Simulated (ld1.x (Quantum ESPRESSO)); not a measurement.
# Chlorine: generating and testing a TM potential

Do these settings give a usable potential? It is generated, then checked for transferability, scattering, ghosts and hardness.

Method: ld1.x (Quantum ESPRESSO) 7.5, PBE, scalar-relativistic.

**1. Settings**

Typed settings, in words:

```json
{
 "element": "chlorine (Cl, Z = 17)",
 "type": "norm-conserving Troullier–Martins (Kleinman–Bylander form)",
 "frozen core": "[Ne]",
 "valence charge": "7",
 "reference configuration": "3s2 3p4 (charge +1)",
 "partial waves": "3p (bound): rc 1.04 bohr; 3d channel at 0.45 Ry: rc 1.35 bohr; 3s (bound): rc 1.10 bohr",
 "local potential": "the s channel",
 "core correction": "Bessel-smoothed model core, default radius (core density twice the valence density)"
}
```

The nodes and maxima of the atom's own shells, from an earlier all-electron run, set the scale for the radii.

All-electron outer shells of the reference configuration (PBE, scalar-relativistic, ld1.x):

| shell | level (eV) | outermost node (bohr) | outermost maximum (bohr) |
| --- | --- | --- | --- |
| 2p | -204.49 | – | 0.30 |
| 3s | -32.09 | 0.55 | 1.27 |
| 3p | -19.43 | 0.53 | 1.39 |
| 3d | -4.01 | – | 2.21 |

**2. Generation**

Cl.in

```
 &input
   title='Cl', zed=17., rel=1, dft='PBE', iswitch=3,
   config='[Ne] 3s2 3p4 3d-2',
   nld=3, rlderiv=1.50, eminld=-4.0, emaxld=5.0, deld=0.02
 /
 &inputp
   pseudotype=2, tm=.true., lloc=0,
   nlcc=.true., new_core_ps=.true.,
   file_pseudopw='Cl.UPF', file_wfcaegen='ae.wfc', file_wfcncgen='nc.wfc', file_beta='beta', file_chi='chi'
 /
3
3P  2  1   4.00   0.00  1.04  1.04  0.0
3D  3  2  -2.00   0.45  1.35  1.35  0.0
3S  1  0   2.00   0.00  1.10  1.10  0.0
 &test
   configts(1)='3s2 3p4'
 /
```

Launch:

```
$ ld1.x < Cl.in > Cl.out
```

The output, Cl.out (without the banner and most projector matrices):

```text
     Program LD1 v.7.5
     --------------------------- All-electron run ----------------------------

     Cl
     scalar relativistic calculation

     atomic number is 17.00
     dft =PBE   lsd =0 sic =0 latt =0  beta=0.20 tr2=1.0E-14
     Exchange-correlation= PBE
                           (   1   4   3   4   0   0   0)
     mesh =1157 r(mesh) = 101.16842 a.u. xmin = -7.00 dx = 0.01250
     1 Ry =  13.60569312 eV, c = 137.03599908

     n l     nl                  e(Ry)          e(Ha)          e(eV)
     1 0     1S 1( 2.00)      -203.1800      -101.5900     -2764.4042
     2 0     2S 1( 2.00)       -19.5157        -9.7578      -265.5243
     2 1     2P 1( 6.00)       -15.0295        -7.5148      -204.4871
     3 0     3S 1( 2.00)        -2.3589        -1.1794       -32.0941
     3 1     3P 1( 4.00)        -1.4278        -0.7139       -19.4258

     final scf error:  3.8E-15 reached in  24 iterations

     Etot =    -921.848393 Ry,    -460.924197 Ha,  -12542.386342 eV

     Ekin =     926.050258 Ry,     463.025129 Ha,   12599.555630 eV
     Encl =   -2184.539713 Ry,   -1092.269856 Ha,  -29722.176944 eV
     Eh   =     392.059458 Ry,     196.029729 Ha,    5334.240678 eV
     Exc  =     -55.418397 Ry,     -27.709199 Ha,    -754.005705 eV

     normalization and overlap integrals

     s(1S/1S) =  1.000000  <r> =   0.0910  <r2> =    0.0111  r(max) =   0.0596
     s(2S/2S) =  1.000000  <r> =   0.4440  <r2> =    0.2343  r(max) =   0.3603
     s(2P/2P) =  1.000000  <r> =   0.4067  <r2> =    0.2061  r(max) =   0.3025
     s(3S/3S) =  1.000000  <r> =   1.4895  <r2> =    2.5639  r(max) =   1.2735
     s(3P/3P) =  1.000000  <r> =   1.7060  <r2> =    3.4381  r(max) =   1.3900

     ------------------------ End of All-electron run ------------------------

     --------------------- Generating NC pseudopotential ---------------------

      Generating local pot.: lloc=0, matching radius rcloc =   1.1000

      Computing core charge for nlcc:

       r > 0.79 : true rho core
      Core charge pseudized with two Bessel functions
      Integrated core pseudo-charge :   5.16

      Wfc   3P  rcut= 1.043  Using Troullier-Martins method

      Wfc   3D  rcut= 1.339  Using Troullier-Martins method

     ------------------- End of pseudopotential generation -------------------

     [... the all-electron block is printed once more ...]


     Computing logarithmic derivative in   1.50766
     Computing logarithmic derivative in   1.50766
     Computing the partial wave expansion
       no projector for channel:   0
     R is outside the sphere for l=    1 j= 0.00
     R is outside the sphere for l=    2 j= 0.00

     ---------------------- Testing the pseudopotential ----------------------

     Cl
     scalar relativistic calculation

     atomic number is 17.00   valence charge is  7.00
     dft =PBE   lsd =0 sic =0 latt =0  beta=0.20 tr2=1.0E-14
     mesh =1157 r(mesh) = 101.16842 xmin = -7.00 dx = 0.01250

     n l     nl             e AE (Ry)        e PS (Ry)    De AE-PS (Ry)
     1 0     3S   1( 2.00)       -2.35887       -2.35888        0.00001
     2 1     3P   1( 4.00)       -1.42777       -1.42774       -0.00003

     eps = 7.7E-15  iter = 10

     Etot =    -921.848393 Ry,    -460.924197 Ha,  -12542.386342 eV
     Etotps =   -41.804604 Ry,     -20.902302 Ha,    -568.780613 eV

     Ekin =      10.334497 Ry,       5.167248 Ha,     140.607990 eV
     Encl =     -51.965034 Ry,     -25.982517 Ha,    -707.020300 eV
     Ehrt =      19.846880 Ry,       9.923440 Ha,     270.030557 eV
     Ecxc =     -18.322126 Ry,      -9.161063 Ha,    -249.285230 eV
     (Ecc =     -12.812027 Ry,      -6.406013 Ha,    -174.316507 eV)
     Epseu=      -1.698820 Ry,      -0.849410 Ha,     -23.113629 eV

     ---------------------- End of pseudopotential test ----------------------
```

Wall time 0.79 s (1 thread of Neoverse-V2, shared host). This counts the later configuration tests of the new file too.

All-electron and pseudo partial waves u(r) = r·R(r), from the program's wave files:

```
r (bohr)    3p AE   3p PS
   0.068  -0.1247  0.0101
   0.135  -0.2856  0.0382
   0.202  -0.3733  0.0802
   0.270  -0.3796  0.1309
   0.338  -0.3218  0.1829
   0.405  -0.2246  0.2307
   0.473  -0.1038  0.2736
   0.540   0.0233  0.3118
   0.608   0.1512  0.3500
   0.675   0.2700  0.3916
   0.742   0.3783  0.4408
   0.810   0.4755  0.5000
   0.878   0.5595  0.5656
   0.945   0.6294  0.6300
   1.013   0.6876  0.6876
   1.080   0.7330  0.7330
   1.148   0.7678  0.7678
   1.215   0.7921  0.7921
   1.283   0.8076  0.8076
   1.350   0.8150  0.8150
   1.418   0.8156  0.8156
   1.485   0.8105  0.8105
   1.553   0.8002  0.8002
   1.620   0.7861  0.7861
   1.688   0.7683  0.7683
   1.755   0.7482  0.7482
```

**3. Testing the new file in other configurations**

Cl.test.in

```
 &input
   title='Cl', zed=17., rel=1, dft='PBE', iswitch=2,
   config='[Ne] 3s2 3p4 3d-2'
 /
 &test
   file_pseudo='Cl.UPF', nconf=8,
   configts(1)='3s2 3p4',
   configts(2)='3s2 3p5',
   configts(3)='3s2 3p3',
   configts(4)='3s2 3p2',
   configts(5)='3s2 3p1',
   configts(6)='3s2 3p5.3',
   configts(7)='3s1 3p5',
   configts(8)='3s1 3p6'
 /
```

Launch:

```
$ ld1.x < Cl.test.in > Cl.test.out
```

Cl.test.out, the pseudopotential blocks:

```text
     ---------------------- Testing the pseudopotential ----------------------

     Cl
     scalar relativistic calculation

     atomic number is 17.00   valence charge is  7.00
     dft =PBE   lsd =0 sic =0 latt =0  beta=0.20 tr2=1.0E-14
     mesh =1157 r(mesh) = 101.16842 xmin = -7.00 dx = 0.01250

     n l     nl             e AE (Ry)        e PS (Ry)    De AE-PS (Ry)
     1 0     3S   1( 2.00)       -2.35887       -2.35888        0.00001
     2 1     3P   1( 4.00)       -1.42777       -1.42774       -0.00003

     eps = 6.6E-16  iter =  9

     Etot =    -921.848393 Ry,    -460.924196 Ha,  -12542.386341 eV
     Etotps =   -41.804604 Ry,     -20.902302 Ha,    -568.780609 eV

     Ekin =      10.334497 Ry,       5.167248 Ha,     140.607993 eV
     Encl =     -51.965033 Ry,     -25.982517 Ha,    -707.020299 eV
     Ehrt =      19.846880 Ry,       9.923440 Ha,     270.030555 eV
     Ecxc =     -18.322126 Ry,      -9.161063 Ha,    -249.285230 eV
     (Ecc =     -12.812027 Ry,      -6.406013 Ha,    -174.316507 eV)
     Epseu=      -1.698820 Ry,      -0.849410 Ha,     -23.113628 eV

     ---------------------- End of pseudopotential test ----------------------

     ---------------------- Testing the pseudopotential ----------------------

     Cl
     [...]
     n l     nl             e AE (Ry)        e PS (Ry)    De AE-PS (Ry)
     1 0     3S   1( 2.00)       -1.52083       -1.52162        0.00078
     2 1     3P   1( 5.00)       -0.63174       -0.63228        0.00054

     eps = 4.2E-16  iter =  9

     Etot =    -922.868208 Ry,    -461.434104 Ha,  -12556.261628 eV
     Etotps =   -42.824847 Ry,     -21.412424 Ha,    -582.661731 eV
     dEtot_ae =      -1.019815 Ry
     dEtot_ps =      -1.020244 Ry,   Delta E=       0.000429 Ry

     [...]
     ---------------------- End of pseudopotential test ----------------------

     ---------------------- Testing the pseudopotential ----------------------

     Cl
     [...]
     n l     nl             e AE (Ry)        e PS (Ry)    De AE-PS (Ry)
     1 0     3S   1( 2.00)       -3.30131       -3.29933       -0.00198
     2 1     3P   1( 3.00)       -2.32879       -2.32701       -0.00177

     eps = 8.2E-15  iter = 12

     Etot =    -919.978069 Ry,    -459.989035 Ha,  -12516.939290 eV
     Etotps =   -39.934933 Ry,     -19.967466 Ha,    -543.342440 eV
     dEtot_ae =       1.870324 Ry
     dEtot_ps =       1.869671 Ry,   Delta E=       0.000653 Ry

     [...]
     ---------------------- End of pseudopotential test ----------------------

     ---------------------- Testing the pseudopotential ----------------------

     Cl
     [...]
     n l     nl             e AE (Ry)        e PS (Ry)    De AE-PS (Ry)
     1 0     3S   1( 2.00)       -4.32741       -4.32222       -0.00519  !
     2 1     3P   1( 2.00)       -3.31582       -3.31107       -0.00474

     eps = 4.0E-15  iter =  9

     Etot =    -917.162526 Ry,    -458.581263 Ha,  -12478.631870 eV
     Etotps =   -37.122356 Ry,     -18.561178 Ha,    -505.075380 eV
     dEtot_ae =       4.685867 Ry
     dEtot_ps =       4.682248 Ry,   Delta E=       0.003619 Ry

     [...]
     ---------------------- End of pseudopotential test ----------------------

     ---------------------- Testing the pseudopotential ----------------------

     Cl
     [...]
     n l     nl             e AE (Ry)        e PS (Ry)    De AE-PS (Ry)
     1 0     3S   1( 2.00)       -5.42254       -5.41346       -0.00908  !
     2 1     3P   1( 1.00)       -4.37518       -4.36679       -0.00839  !

     eps = 1.2E-16  iter =  9

     Etot =    -913.322754 Ry,    -456.661377 Ha,  -12426.389116 eV
     Etotps =   -33.288890 Ry,     -16.644445 Ha,    -452.918418 eV
     dEtot_ae =       8.525639 Ry
     dEtot_ps =       8.515714 Ry,   Delta E=       0.009925 Ry

     [...]
     ---------------------- End of pseudopotential test ----------------------

     ---------------------- Testing the pseudopotential ----------------------

     Cl
     [...]
     n l     nl             e AE (Ry)        e PS (Ry)    De AE-PS (Ry)
     1 0     3S   1( 2.00)       -1.29508       -1.29590        0.00082
     2 1     3P   1( 5.30)       -0.41816       -0.41870        0.00053

     eps = 5.7E-16  iter =  9

     Etot =    -923.025344 Ry,    -461.512672 Ha,  -12558.399577 eV
     Etotps =   -42.982162 Ry,     -21.491081 Ha,    -584.802107 eV
     dEtot_ae =      -1.176951 Ry
     dEtot_ps =      -1.177558 Ry,   Delta E=       0.000607 Ry

     [...]
     ---------------------- End of pseudopotential test ----------------------

     ---------------------- Testing the pseudopotential ----------------------

     Cl
     [...]
     n l     nl             e AE (Ry)        e PS (Ry)    De AE-PS (Ry)
     1 0     3S   1( 1.00)       -2.40591       -2.40550       -0.00042
     2 1     3P   1( 5.00)       -1.46886       -1.46859       -0.00027

     eps = 1.6E-15  iter = 11

     Etot =    -920.914288 Ry,    -460.457144 Ha,  -12529.677196 eV
     Etotps =   -40.870541 Ry,     -20.435271 Ha,    -556.072044 eV
     dEtot_ae =       0.934105 Ry
     dEtot_ps =       0.934062 Ry,   Delta E=       0.000043 Ry

     [...]
     ---------------------- End of pseudopotential test ----------------------

     ---------------------- Testing the pseudopotential ----------------------

     Cl
     [...]
     n l     nl             e AE (Ry)        e PS (Ry)    De AE-PS (Ry)
     1 0     3S   1( 1.00)       -1.56901       -1.56945        0.00044
     2 1     3P   1( 6.00)       -0.67170       -0.67208        0.00037

     eps = 9.7E-15  iter = 12

     Etot =    -921.974959 Ry,    -460.987479 Ha,  -12544.108353 eV
     Etotps =   -41.931428 Ry,     -20.965714 Ha,    -570.506145 eV
     dEtot_ae =      -0.126566 Ry
     dEtot_ps =      -0.126825 Ry,   Delta E=       0.000259 Ry

     [...]
     ---------------------- End of pseudopotential test ----------------------
```

Excitation and ionisation energies from 3s2 3p4, with the error of the potential.

```csv
valence configuration,charge,ΔE all-electron (eV),error AE − PS (meV)
3s2 3p5,0,-13.875,+5.8
3s2 3p3,+2,25.447,+8.9
3s2 3p2,+3,63.754,+49
3s2 3p1,+4,115.997,+135
3s2 3p5.3,-0.3,-16.013,+8.3
3s1 3p5,+1,12.709,+0.6
3s1 3p6,0,-1.722,+3.5
```

**4. Does it scatter like the atom?**

Taken from the files of the generation run. The phase is arctan(r·u′/u) with u = r·R, unwrapped, with energies in Ry. A pole is an energy at which the radial function vanishes at the test radius. The pseudo phase is shifted by a multiple of π to meet the all-electron one at the reference energy. Levels narrower than the energy grid can be missing from the poles. The last column is the largest difference on the grid between −1 and +1 Ry.

```tsv
channel	radius (bohr)	reference (Ry)	poles AE	poles PS	window around the reference with phases within 0.05 rad (Ry)	largest difference near zero (rad)
s	1.51	-2.36	2.35	2.08	the whole range	0.009
p	1.51	-1.43	3.60	3.23	the whole range	0.009
d	1.51	0.45	4.32	4.44	the whole range	0.001
```

Phases (rad) along the scan:

```
E (Ry)    s AE    s PS    d AE    d PS
 -4.00   0.683   0.678   1.204   1.206
 -3.52   0.420   0.416   1.176   1.177
 -3.04   0.031   0.029   1.141   1.142
 -2.56  -0.420  -0.420   1.096   1.097
 -2.08  -0.787  -0.787   1.036   1.037
 -1.60  -1.031  -1.033   0.952   0.954
 -1.12  -1.189  -1.192   0.829   0.831
 -0.64  -1.295  -1.300   0.636   0.638
 -0.16  -1.371  -1.377   0.323   0.324
  0.32  -1.428  -1.435  -0.137  -0.137
  0.80  -1.472  -1.481  -0.615  -0.614
  1.28  -1.508  -1.519  -0.956  -0.954
  1.76  -1.539  -1.552  -1.167  -1.164
  2.24  -1.565  -1.580  -1.302  -1.298
  2.72  -1.588  -1.607  -1.394  -1.390
  3.20  -1.610  -1.631  -1.462  -1.456
  3.68  -1.629  -1.656  -1.515  -1.508
  4.16  -1.648  -1.681  -1.558  -1.550
  4.64  -1.667  -1.706  -1.595  -1.585
```

**5. Cutoff and ghost test in a Bessel basis**

This step uses the generator's waves and projectors in a separate script. Basis: spherical Bessel functions vanishing at 20 bohr, q² up to the cutoff; potential fixed at the reference.

All-electron valence levels (Ry): 3p -1.4278, 3s -2.3589. The lowest levels of each channel (Ry) by cutoff; the last column sums, over occupied levels, occupation times the distance from the level at 400 Ry. A positive value at high cutoff is not a bound level.

```
cutoff (Ry)     p #1     d #1     s #1     f #1  Σ f·Δε (mRy)
          8  -1.3200  -0.2197  -2.1452  -0.0451         858.3
         18  -1.3742  -0.2510  -2.3180  -0.0451         295.7
         30  -1.3746  -0.2686  -2.3401  -0.0451         250.0
         50  -1.3838  -0.2889  -2.3505  -0.0451         192.5
         70  -1.4079  -0.2940  -2.3570  -0.0451          83.2
        100  -1.4260  -0.2947  -2.3575  -0.0451           9.6
        110  -1.4267  -0.2947  -2.3579  -0.0451           6.1
        160  -1.4273  -0.2948  -2.3587  -0.0451           2.0
        200  -1.4276  -0.2948  -2.3588  -0.0451           0.6
        260  -1.4277  -0.2948  -2.3589  -0.0451           0.2
        400  -1.4277  -0.2948  -2.3589  -0.0451           0.0
```

The sum stays within 10 mRy from 100 Ry and within 1 mRy from 200 Ry. The sum leaves out empty levels, which can need more. Ghost test: no level below the all-electron spectrum of its channel (p, d, s, f tested).

**6. Summary of results**

| quantity | value |
| --- | --- |
| cutoffs for 10 and 1 mRy, occupied levels | 100 Ry and 200 Ry |
| bound ghosts | none found |
| largest test error (AE − PS) | +135 meV, for 3s2 3p1 |
| largest phase difference near zero energy, channels read | 0.009 rad |

By total energies transferability is fair for so large an energy: the largest error is 135 meV on 116.0 eV, for 3s2 3p1. That test lies far up in energy; among those under 40 eV, nearer to bonding, the largest error is 8.9 meV. By its cutoff, 100 Ry for the looser tolerance, it is hard. It is free of bound ghosts as far as tested. Near zero energy the phases of the channels with partial waves agree within 0.009 rad.
